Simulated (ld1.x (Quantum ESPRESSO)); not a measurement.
# Curium: generating and testing a TM potential, part 2 of 2

Do these settings give a usable potential? It is generated, then checked for transferability, scattering, ghosts and hardness.

ld1.x (Quantum ESPRESSO) 7.5; LDA (PW92), scalar-relativistic. Step numbers count through all parts.

## Step 3: Configuration tests

File Cm.test.in:

```
 &input
   title='Cm', zed=96., rel=1, dft='PW', iswitch=2,
   config='[Rn] 5f7 6d1 7s2 7p0'
 /
 &test
   file_pseudo='Cm.UPF', nconf=10,
   configts(1)='5f7 6d1 7s2 7p0',
   configts(2)='5f7 6d1 7s1 7p0',
   configts(3)='5f7 6d1 7s0 7p0',
   configts(4)='5f7 6d0 7s0 7p0',
   configts(5)='5f6 6d0 7s0 7p0',
   configts(6)='5f8 6d1 7s0 7p0',
   configts(7)='5f7 6d1 7s0 7p2',
   configts(8)='5f7 6d2 7s1 7p0',
   configts(9)='5f7 6d1 7s2 7p0', lsdts(9)=1,
   configts(10)='5f7 6d1 7s1 7p0', lsdts(10)=1
 /
```

Run with:

```sh
ld1.x < Cm.test.in > Cm.test.out
```

Cm.test.out, the pseudopotential blocks, each with the warnings that came before it:

```text
     Warning: n=2, l=1 expected 0 nodes, found 1
     ---------------------- Testing the pseudopotential ----------------------

     Cm
     scalar relativistic calculation

     atomic number is 96.00   valence charge is 10.00
     dft =PW   lsd =0 sic =0 latt =0  beta=0.20 tr2=1.0E-14
     mesh =1295 r(mesh) = 100.54967 xmin = -7.00 dx = 0.01250

     n l     nl             e AE (Ry)        e PS (Ry)    De AE-PS (Ry)
     4 3     5F   1( 7.00)       -0.50877       -0.50858       -0.00020
     3 2     6D   1( 1.00)       -0.15998       -0.15998        0.00000
     1 0     7S   1( 2.00)       -0.34579       -0.34579       -0.00000
     2 1     7P   1( 0.00)       -0.08682       -0.08682        0.00000

     eps = 5.4E-15  iter = 12

     Etot =  -62420.739493 Ry,  -31210.369746 Ha, -849277.426047 eV
     Etotps =   -60.906646 Ry,     -30.453323 Ha,    -828.677135 eV

     Ekin =     108.983178 Ry,      54.491589 Ha,    1482.791673 eV
     Encl =     -94.108099 Ry,     -47.054050 Ha,   -1280.405922 eV
     Ehrt =      51.993638 Ry,      25.996819 Ha,     707.409489 eV
     Ecxc =     -18.288367 Ry,      -9.144183 Ha,    -248.825904 eV
     (Ecc =      -6.132316 Ry,      -3.066158 Ha,     -83.434410 eV)
     Epseu=    -109.486996 Ry,     -54.743498 Ha,   -1489.646471 eV

     ---------------------- End of pseudopotential test ----------------------

     ---------------------- Testing the pseudopotential ----------------------

     Cm
     [...]
     n l     nl             e AE (Ry)        e PS (Ry)    De AE-PS (Ry)
     4 3     5F   1( 7.00)       -0.98632       -0.98688        0.00056
     3 2     6D   1( 1.00)       -0.59477       -0.59587        0.00110
     1 0     7S   1( 1.00)       -0.74837       -0.74944        0.00107
     2 1     7P   1( 0.00)       -0.41354       -0.41354        0.00000

     eps = 4.5E-15  iter = 10

     Etot =  -62420.197119 Ry,  -31210.098559 Ha, -849270.046678 eV
     Etotps =   -60.363616 Ry,     -30.181808 Ha,    -821.288841 eV
     dEtot_ae =       0.542374 Ry
     dEtot_ps =       0.543030 Ry,   Delta E=      -0.000656 Ry

     [...]
     ---------------------- End of pseudopotential test ----------------------

     ---------------------- Testing the pseudopotential ----------------------

     Cm
     [...]
     n l     nl             e AE (Ry)        e PS (Ry)    De AE-PS (Ry)
     4 3     5F   1( 7.00)       -1.53576       -1.54932        0.01356  !
     3 2     6D   1( 1.00)       -1.08722       -1.09518        0.00797  !
     1 0     7S   1( 0.00)       -1.18715       -1.19527        0.00812  !
     2 1     7P   1( 0.00)       -0.77565       -0.77565        0.00000

     eps = 2.2E-16  iter =  7

     Etot =  -62419.231350 Ry,  -31209.615675 Ha, -849256.906724 eV
     Etotps =   -59.393685 Ry,     -29.696843 Ha,    -808.092253 eV
     dEtot_ae =       1.508142 Ry
     dEtot_ps =       1.512961 Ry,   Delta E=      -0.004818 Ry

     [...]
     ---------------------- End of pseudopotential test ----------------------

     BEWARE! Errors in PS-KS equations
     ---------------------- Testing the pseudopotential ----------------------

     Cm
     [...]
     n l     nl             e AE (Ry)        e PS (Ry)    De AE-PS (Ry)
     4 3     5F   1( 7.00)       -2.27498       -2.32589        0.05091  !
     3 2     6D   1( 0.00)       -1.71617       -1.73977        0.02361  !
     1 0     7S   1( 0.00)       -1.71882       -1.75176        0.03294  !
     2 1     7P   1( 0.00)       -1.21169       -1.21169        0.00000

     eps = 6.7E-18  iter =  7

     Etot =  -62417.835599 Ry,  -31208.917800 Ha, -849237.916567 eV
     Etotps =   -57.982292 Ry,     -28.991146 Ha,    -788.889272 eV
     dEtot_ae =       2.903893 Ry
     dEtot_ps =       2.924354 Ry,   Delta E=      -0.020461 Ry

     [...]
     ---------------------- End of pseudopotential test ----------------------

     BEWARE! Errors in PS-KS equations
     Warning: n=3, l=2 expected 0 nodes, found 1
     Warning: n=4, l=3 expected 0 nodes, found 1
     ---------------------- Testing the pseudopotential ----------------------

     Cm
     [...]
     n l     nl             e AE (Ry)        e PS (Ry)    De AE-PS (Ry)
     4 3     5F   1( 6.00)       -3.40932       -3.65661        0.24729  !
     3 2     6D   1( 0.00)       -2.53626       -2.60834        0.07208  !
     1 0     7S   1( 0.00)       -2.39135       -2.57163        0.18028  !
     2 1     7P   1( 0.00)       -1.78038       -1.78038        0.00000

     eps = 6.9E-15  iter =  7

     Etot =  -62414.998544 Ry,  -31207.499272 Ha, -849199.316462 eV
     Etotps =   -55.000657 Ry,     -27.500329 Ha,    -748.322062 eV
     dEtot_ae =       5.740949 Ry
     dEtot_ps =       5.905989 Ry,   Delta E=      -0.165040 Ry

     [...]
     ---------------------- End of pseudopotential test ----------------------

     ---------------------- Testing the pseudopotential ----------------------

     Cm
     [...]
     n l     nl             e AE (Ry)        e PS (Ry)    De AE-PS (Ry)
     4 3     5F   1( 8.00)       -0.63769       -0.53719       -0.10049  !
     3 2     6D   1( 1.00)       -0.45972       -0.45682       -0.00290
     1 0     7S   1( 0.00)       -0.65553       -0.66075        0.00522  !
     2 1     7P   1( 0.00)       -0.35929       -0.35929        0.00000

     eps = 4.7E-15  iter = 12

     Etot =  -62420.305921 Ry,  -31210.152960 Ha, -849271.526999 eV
     Etotps =   -60.411748 Ry,     -30.205874 Ha,    -821.943707 eV
     dEtot_ae =       0.433572 Ry
     dEtot_ps =       0.494898 Ry,   Delta E=      -0.061326 Ry

     [...]
     ---------------------- End of pseudopotential test ----------------------

     BEWARE! Errors in PS-KS equations
     Warning: n=1, l=0 expected 0 nodes, found 2
     ---------------------- Testing the pseudopotential ----------------------

     Cm
     [...]
     n l     nl             e AE (Ry)        e PS (Ry)    De AE-PS (Ry)
     4 3     5F   1( 7.00)       -0.73034       -0.90638        0.17604  !
     3 2     6D   1( 1.00)       -0.32909       -0.43131        0.10222  !
     1 0     7S   1( 0.00)       -0.48153       -0.48153        0.00000
     2 1     7P   1( 2.00)       -0.18005       -0.18005        0.00000

     eps = 1.2E-23  iter =  6

     Etot =  -62420.180256 Ry,  -31210.090128 Ha, -849269.817240 eV
     Etotps =   -13.268382 Ry,      -6.634191 Ha,    -180.525532 eV
     dEtot_ae =       0.559237 Ry
     dEtot_ps =      47.638264 Ry,   Delta E=     -47.079027 Ry

     [...]
     ---------------------- End of pseudopotential test ----------------------

     ---------------------- Testing the pseudopotential ----------------------

     Cm
     [...]
     n l     nl             e AE (Ry)        e PS (Ry)    De AE-PS (Ry)
     4 3     5F   1( 7.00)       -0.45449       -0.44718       -0.00731  !
     3 2     6D   1( 2.00)       -0.13285       -0.13251       -0.00035
     1 0     7S   1( 1.00)       -0.32834       -0.32845        0.00012
     2 1     7P   1( 0.00)       -0.08340       -0.08340        0.00000

     eps = 7.7E-15  iter = 12

     Etot =  -62420.548771 Ry,  -31210.274385 Ha, -849274.831143 eV
     Etotps =   -60.715457 Ry,     -30.357728 Ha,    -826.075875 eV
     dEtot_ae =       0.190722 Ry
     dEtot_ps =       0.191189 Ry,   Delta E=      -0.000467 Ry

     [...]
     ---------------------- End of pseudopotential test ----------------------

     BEWARE! Errors in PS-KS equations
     ---------------------- Testing the pseudopotential ----------------------

     Cm
     [...]
     n l     nl             e AE (Ry)        e PS (Ry)    De AE-PS (Ry)
     4 3     5F   1( 7.00)       -0.60220       -0.66148        0.05928  !
     3 2     6D   1( 1.00)       -0.19076       -0.19103        0.00027
     1 0     7S   1( 1.00)       -0.36473       -0.36504        0.00032
     2 1     7P   1( 0.00)       -0.09365       -0.09365        0.00000
     4 3     5F   2( 0.00)       -0.32042       -0.09612       -0.22429  !
     3 2     6D   2( 0.00)       -0.10512       -0.09358       -0.01154  !
     1 0     7S   2( 1.00)       -0.31060       -0.30763       -0.00296
     2 1     7P   2( 0.00)       -0.07374       -0.07374        0.00000

     eps = 3.0E-15  iter = 13

     Etot =  -62421.253552 Ry,  -31210.626776 Ha, -849284.420186 eV
     Etotps =   -61.914846 Ry,     -30.957423 Ha,    -842.394401 eV
     dEtot_ae =      -0.514060 Ry
     dEtot_ps =      -1.008200 Ry,   Delta E=       0.494141 Ry

     [...]
     ---------------------- End of pseudopotential test ----------------------

     ---------------------- Testing the pseudopotential ----------------------

     Cm
     [...]
     n l     nl             e AE (Ry)        e PS (Ry)    De AE-PS (Ry)
     4 3     5F   1( 7.00)       -1.08042       -1.13470        0.05427  !
     3 2     6D   1( 1.00)       -0.64009       -0.63861       -0.00148
     1 0     7S   1( 1.00)       -0.78490       -0.78406       -0.00084
     2 1     7P   1( 0.00)       -0.43515       -0.43515        0.00000
     4 3     5F   2( 0.00)       -0.79074       -0.55198       -0.23876  !
     3 2     6D   2( 0.00)       -0.49868       -0.48006       -0.01862  !
     1 0     7S   2( 0.00)       -0.66818       -0.66119       -0.00699  !
     2 1     7P   2( 0.00)       -0.36038       -0.36038        0.00000

     eps = 8.8E-17  iter = 12

     Etot =  -62420.764846 Ry,  -31210.382423 Ha, -849277.770998 eV
     Etotps =   -61.430790 Ry,     -30.715395 Ha,    -835.808473 eV
     dEtot_ae =      -0.025353 Ry
     dEtot_ps =      -0.524144 Ry,   Delta E=       0.498790 Ry

     [...]
     ---------------------- End of pseudopotential test ----------------------
```


Excitation and ionisation energies from 5f7 6d1 7s2 7p0, with the error of the potential. Spin-polarised rows fill open shells by Hund's rule and count from the unpolarised reference.

| valence configuration | charge | ΔE all-electron (eV) | error AE − PS (meV) |
| --- | --- | --- | --- |
| 5f7 6d1 7s1 7p0 | +1 | 7.379 | -8.9 |
| 5f7 6d1 7s0 7p0 | +2 | 20.519 | -66 |
| 5f8 6d1 7s0 7p0 | +1 | 5.899 | -834 |
| 5f7 6d2 7s1 7p0 | 0 | 2.595 | -6.4 |
| 5f7 6d1 7s1 7p0 (spin-polarised) | +1 | -0.345 | +6786 |

## Step 4: Does it scatter like the atom?

Taken from the files of the generation run. The phase is arctan(r·u′/u) with u = r·R, unwrapped, with energies in Ry. A pole is an energy at which the radial function vanishes at the test radius. The pseudo phase is shifted by a multiple of π to meet the all-electron one at the reference energy. Levels narrower than the energy grid can be missing from the poles. The last column is the largest difference on the grid between −1 and +1 Ry.

| channel | radius (bohr) | reference (Ry) | poles AE | poles PS | window around the reference with phases within 0.05 rad (Ry) | largest difference near zero (rad) |
| --- | --- | --- | --- | --- | --- | --- |
| s | 4.50 | -0.35 | 0.04, 2.88 | 0.03, 1.37, 3.67 | below 0.5 | 0.499 |
| p | 4.50 | -0.09 | -1.91, 0.81, 3.98 | -1.35, 0.85, 4.54 | -1.3 to 1.6 | 0.010 |
| d | 4.50 | -0.16 | 0.00, 2.11 | 0.00, 2.29 | below 0.7 | 0.186 |
| f | 4.50 | -0.51 | -0.51, 1.52, 4.15 | -0.51, 1.83 | below 0.4 | 0.278 |

Phases (rad) along the scan:

| E (Ry) | s AE | s PS | f AE | f PS |
| --- | --- | --- | --- | --- |
| -3.00 | 1.432 | 1.432 | 1.448 | 1.448 |
| -2.52 | 1.417 | 1.417 | 1.438 | 1.438 |
| -2.04 | 1.395 | 1.394 | 1.425 | 1.425 |
| -1.56 | 1.357 | 1.357 | 1.407 | 1.407 |
| -1.08 | 1.277 | 1.276 | 1.381 | 1.381 |
| -0.60 | 0.841 | 0.837 | 1.324 | 1.325 |
| -0.12 | -1.461 | -1.464 | -1.880 | -1.875 |
| 0.36 | -1.696 | -1.718 | -2.188 | -2.138 |
| 0.84 | -1.917 | -2.416 | -4.150 | -3.873 |
| 1.32 | -3.411 | -4.683 | -4.644 | -4.561 |
| 1.80 | -4.476 | -5.008 | -4.792 | -4.705 |
| 2.28 | -4.631 | -7.306 | -4.995 | -4.792 |
| 2.76 | -4.700 | -7.717 | -6.911 | -4.900 |
| 3.24 | -4.750 | -7.807 | -7.684 | -5.251 |
| 3.72 | -4.804 | -7.858 | -7.800 | -7.274 |
| 4.20 | -4.901 | -7.903 | -7.859 | -7.672 |
| 4.68 | -5.333 | -7.963 | -7.911 | -7.769 |

## Step 5: Cutoff and ghost test in a Bessel basis

This step uses the generator's waves and projectors in a separate script. Basis: spherical Bessel functions vanishing at 20 bohr, q² up to the cutoff; potential fixed at the reference.

All-electron valence levels (Ry): 7p -0.0868, 6d -0.1600, 5f -0.5088, 7s -0.3458. The lowest levels of each channel (Ry) by cutoff; the last column sums, over occupied levels, occupation times the distance from the level at 400 Ry. A positive value at high cutoff is not a bound level.

| cutoff (Ry) | p #1 | p #2 | d #1 | f #1 | s #1 | Σ f·Δε (mRy) |
| --- | --- | --- | --- | --- | --- | --- |
| 8 | -1.1100 | -0.0792 | -0.1540 | 0.0988 | -0.3371 | 4275.8 |
| 15 | -1.2033 | -0.0824 | -0.1600 | 0.0988 | -0.3437 | 4256.5 |
| 25 | -1.3301 | -0.0860 | -0.1600 | 0.0988 | -0.3454 | 4253.0 |
| 35 | -1.3419 | -0.0862 | -0.1600 | 0.0988 | -0.3456 | 4252.5 |
| 50 | -1.3604 | -0.0866 | -0.1600 | 0.0987 | -0.3457 | 4252.0 |
| 70 | -1.3624 | -0.0867 | -0.1600 | 0.0910 | -0.3458 | 4197.6 |
| 100 | -1.3636 | -0.0868 | -0.1600 | -0.3903 | -0.3458 | 828.9 |
| 120 | -1.3636 | -0.0868 | -0.1600 | -0.4712 | -0.3458 | 262.5 |
| 180 | -1.3638 | -0.0868 | -0.1600 | -0.5081 | -0.3458 | 3.9 |
| 200 | -1.3638 | -0.0868 | -0.1600 | -0.5086 | -0.3458 | 0.8 |
| 260 | -1.3638 | -0.0868 | -0.1600 | -0.5086 | -0.3458 | 0.3 |
| 400 | -1.3638 | -0.0868 | -0.1600 | -0.5087 | -0.3458 | 0.0 |

The sum stays within 10 mRy from 180 Ry and within 1 mRy from 200 Ry. The sum leaves out empty levels, which can need more. Ghost test: ghost state, bound below the all-electron valence or empty levels of the same l: p at -18.6 eV.

## Step 6: Outcome

The summary covers parts 1 to 2.

| quantity | value |
| --- | --- |
| cutoffs for 10 and 1 mRy, occupied levels | 180 Ry and 200 Ry |
| bound ghosts | p at -18.56 eV |
| largest test error (AE − PS), unpolarised tests | -834 meV, for 5f8 6d1 7s0 7p0 (4 tests unsolved) |
| largest phase difference near zero energy, channels read | 0.499 rad |

**Reading.** A bound ghost (p) makes it unfit for use: electrons can fall into a state that the atom doesn't have. By total energies transferability is poor: the largest error is 834 meV on 5.9 eV, for 5f8 6d1 7s0 7p0. The spin-polarised tests miss by far more, up to 6786 meV (5f7 6d1 7s1 7p0). Of the tests 4 gave no usable energy difference, which is a warning in itself. The potential is very hard: the looser tolerance needs 180 Ry. The slowest occupied level is 5f: taken alone it needs 180 Ry to come within 1 mRy, against 21 Ry for 7s. Of the channels read, s scatters worst near zero energy, by up to 0.50 rad. The pseudo curves have a pole with no partner nearby in the atom's: s at 1.37 Ry. At positive energy that is a spurious or a displaced resonance. All of this concerns the isolated atom, not yet a solid.

Timing: the run behind this took 3.4 s of wall time on one thread of Arm Neoverse V1. The machine was shared with other jobs, which can slow a run.
